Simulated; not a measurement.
# Al3Cu: one candidate structure, part 2 of 2

Aim: relax Al3Cu from this start, Na3As type (P6_3/mmc, No. 194), and see where it ends.

DFT PBE, scalar-relativistic, plane waves, PAW.

## 4. The relaxation


Input file input.yaml:

```yaml
crystal:
  lattice:
    - [4.322151738, 0.0, 0.0]
    - [-2.161075869, 3.7430932041, 0.0]
    - [0.0, 0.0, 7.8865326275]
  atoms:
    - { symbol: Al, position: [0.0, 0.0, 0.25] }
    - { symbol: Al, position: [0.0, 0.0, 0.75] }
    - { symbol: Al, position: [0.3333333333, 0.6666666667, 0.5755844688] }
    - { symbol: Al, position: [0.6666666667, 0.3333333333, 0.0755844688] }
    - { symbol: Al, position: [0.3333333333, 0.6666666667, 0.9244155312] }
    - { symbol: Al, position: [0.6666666667, 0.3333333333, 0.4244155312] }
    - { symbol: Cu, position: [0.3333333333, 0.6666666667, 0.25] }
    - { symbol: Cu, position: [0.6666666667, 0.3333333333, 0.75] }
basis:
  ecutwfc: 420
kpoints:
  mp_grid: { grid: [12, 12, 6] }
hamiltonian:
  xc: pbe
scf:
  occupations: { method: gaussian, width: 0.1 }
output:
  forces: true
  stress: true
  eigenvalues: true
relax:
  adjacent_minimum: "off"
  f_tol: 0.01
  max_steps: 80
  cell: { stress_tol: 0.05 }
```

Command:

```bash
$ dft run input.yaml --threads 1 --pin off --max-ram 2560MiB --backend cpu --events-out ev --progress --plain --runs-dir out
```

Standard output, cut to the lines that bear on the results:

```text
Warning: RAYON_NUM_THREADS=1 ignored (pool sized by the plan → 1); use --threads N
[...]
Pseudopotentials: kind: paw
Pseudopotential: Al, paw, valence charge 3, recommended cutoff 420 eV (normal), Al.paw
Pseudopotential: Cu, paw, valence charge 19, recommended cutoff 420 eV (normal), Cu.paw
Functional definition: PBE
[...]
Crystal: 8 atoms, lattice volume = 127.590 Å³
Basis set: ecut = 420 eV, 2493 PW (Γ), exchange–correlation on 60×60×108 points (8 copies of the dense FFT grid, shifted against one another)
Bands: 36, of which v1, the nominal top of the filled ones, is band 28 counted from 1 (27 counted from 0)
Symmetry: 24 space group operations
Space group: P63/mmc (ITA 194), of the structure as read, at distance tolerance 5.0e-5 Å
k-points: 76 of 864
[...]
SCF iter   1: F=—  HF=-16475.081415 eV  |F-HF|=—  |Δ(HF+E_count)|=         —  Δρ=4.05e-3  dr2=1.93e-2  ethr=1.77e-3  ⟨swp⟩=8.0  Hψ=13170  notcnv=0  defer=2
[...]
--- Relaxed structure (3 steps of the walk, 3 accepted, 1 SCFs on fresh bases) ---
  F+E_penalty+E_count = -16475.08193051 eV   max|allowed force component| = 1.458e-3 eV/Å   (the final SCF, on the basis selected at the relaxed cell)
  cell:  # Å, volume = 127.9633 Å³
    - [4.33545140187501, 0.0, 0.0]
    - [-2.167725700937505, 3.754611050896616, 0.0]
    - [0.0, 0.0, 7.8611527340939995]
  atoms:
    - { symbol: Al, position: [-9.661043364323461e-35, -3.6820980437755215e-34, 0.24999999999999997] }
    - { symbol: Al, position: [1.8766823140584689e-34, 3.9715205974347335e-34, 0.75] }
    - { symbol: Al, position: [0.3333333333333333, 0.6666666666666666, 0.5751505305792262] }
    - { symbol: Al, position: [0.6666666666666666, 0.3333333333333333, 0.07515053057922616] }
    - { symbol: Al, position: [0.3333333333333333, 0.6666666666666666, 0.9248494694207737] }
    - { symbol: Al, position: [0.6666666666666666, 0.3333333333333333, 0.4248494694207738] }
    - { symbol: Cu, position: [0.3333333333333333, 0.6666666666666666, 0.24999999999999997] }
    - { symbol: Cu, position: [0.6666666666666666, 0.3333333333333333, 0.75] }
```

Run time: 37 s. Hardware: 1 thread of Intel Xeon 6975P-C (Granite Rapids), shared host; peak memory 0.58 GiB.

Relaxation path:

```csv
step,E - E(step 1) (eV/cell),largest force component (eV/Å),pressure (GPa),volume (Å³)
1,0.0000,0.0266,0.29,127.59
2,-0.0013,0.0173,0.02,127.95
3,-0.0017,0.0015,-0.01,127.96
4,-0.0018,0.0015,-0.01,127.96
```

Step 1 is the start. Step 4 repeats the geometry before it on a plane-wave basis chosen anew for that cell, so its energy need not be comparable with the rows above.

|  | before | after | change |
| --- | --- | --- | --- |
| a (Å) | 4.322 | 4.335 | +0.3 % |
| b (Å) | 4.322 | 4.335 | +0.3 % |
| c (Å) | 7.887 | 7.861 | -0.3 % |
| volume (Å³/atom) | 15.95 | 16.00 | +0.3 % |
| shortest distance (Å) | 2.495 | 2.503 | +0.3 % |
| space group (0.01 Å) | P6_3/mmc | P6_3/mmc | same |

Forces and stress were held to the start's 24 operations: a distortion of lower symmetry was not tested.

## 5. Changed: dispersion d3bjatm, mixing.algorithm broyden, mixing.beta 0.1, mixing.ndim 16

Edit input.yaml of step 4 so:

```diff
@@ -20,8 +20,10 @@
   xc: pbe
+  dispersion: d3bjatm
 scf:
   occupations: { method: gaussian, width: 0.1 }
+  mixing: { algorithm: broyden, beta: 0.1, ndim: 16 }
 output:
   forces: true
+  eigenvalues: true
   stress: true
-  eigenvalues: true
 relax:
```

Command:

```bash
$ dft run input.yaml --threads 1 --pin off --max-ram 2560MiB --backend cpu --events-out ev --progress --plain --runs-dir out
```

Standard output, cut to the lines that bear on the results:

```text
Warning: RAYON_NUM_THREADS=1 ignored (pool sized by the plan → 1); use --threads N
[...]
Pseudopotentials: kind: paw
Pseudopotential: Al, paw, valence charge 3, recommended cutoff 420 eV (normal), Al.paw
Pseudopotential: Cu, paw, valence charge 19, recommended cutoff 420 eV (normal), Cu.paw
Functional definition: PBE
[...]
Crystal: 8 atoms, lattice volume = 127.590 Å³
Basis set: ecut = 420 eV, 2493 PW (Γ), exchange–correlation on 60×60×108 points (8 copies of the dense FFT grid, shifted against one another)
Bands: 36, of which v1, the nominal top of the filled ones, is band 28 counted from 1 (27 counted from 0)
Symmetry: 24 space group operations
Space group: P63/mmc (ITA 194), of the structure as read, at distance tolerance 5.0e-5 Å
k-points: 76 of 864
[...]
SCF iter   1: F=—  HF=-16477.814179 eV  |F-HF|=—  |Δ(HF+E_count)|=         —  Δρ=4.05e-3  dr2=1.93e-2  ethr=1.77e-3  ⟨swp⟩=8.0  Hψ=13170  notcnv=0  defer=2
[...]
--- Relaxed structure (4 steps of the walk, 4 accepted, 1 SCFs on fresh bases) ---
  F+E_penalty+E_count = -16477.86247145 eV   max|allowed force component| = 4.811e-4 eV/Å   (the final SCF, on the basis selected at the relaxed cell)
  cell:  # Å, volume = 122.8732 Å³
    - [4.282377786017785, 0.0, 0.0]
    - [-2.1411888930088927, 3.708647951293563, 0.0]
    - [0.0, 0.0, 7.736711635892513]
  atoms:
    - { symbol: Al, position: [-1.0124308422049123e-35, -1.381456726030772e-34, 0.24999999999999997] }
    - { symbol: Al, position: [1.4852212839855555e-34, 1.7914720103813215e-34, 0.75] }
    - { symbol: Al, position: [0.33333333333333326, 0.6666666666666665, 0.5750648368529266] }
    - { symbol: Al, position: [0.6666666666666666, 0.33333333333333326, 0.07506483685292656] }
    - { symbol: Al, position: [0.33333333333333326, 0.6666666666666665, 0.9249351631470732] }
    - { symbol: Al, position: [0.6666666666666666, 0.33333333333333326, 0.4249351631470733] }
    - { symbol: Cu, position: [0.33333333333333326, 0.6666666666666665, 0.24999999999999997] }
    - { symbol: Cu, position: [0.6666666666666666, 0.33333333333333326, 0.75] }
```

Wall time 63 s (1 thread of Intel Xeon 6975P-C (Granite Rapids), shared host); peak memory 0.58 GiB.

```csv
run,ending,energy change,pressure (GPa),gap (eV),force (eV/Å),cycles,time
step 4,converged,0,0.0,0.00,0.00,-,37 s
variant,converged,-347.6 meV/atom (offset of the dispersion model),0.0,0.00,0.00,-,63 s
```

The dispersion term adds attraction between atoms. Cost: 63 s against 37 s.

## 6. Results

What follows sums up all 2 parts. Changes of volume or cell count from the first structure of part 1.

Formation energies count from the elements, computed with the same settings in runs not shown here.

| quantity | value |
| --- | --- |
| cell | a = 4.335 Å, b = 4.335 Å, c = 7.861 Å, α = 90.00°, β = 90.00°, γ = 120.00° |
| space group | P6_3/mmc (No. 194) |
| volume | 16.00 Å³/atom |
| gap on the mesh | none (metal) |
| formation energy from the elements | +0.037 eV/atom |

**Reading.** The space group stayed P6_3/mmc, and from the first guess the volume went from 15.61 to 16.00 Å³/atom. The formation energy of +0.04 eV/atom is positive, so the elements lie lower than this structure; another structure of the compound can lie lower.
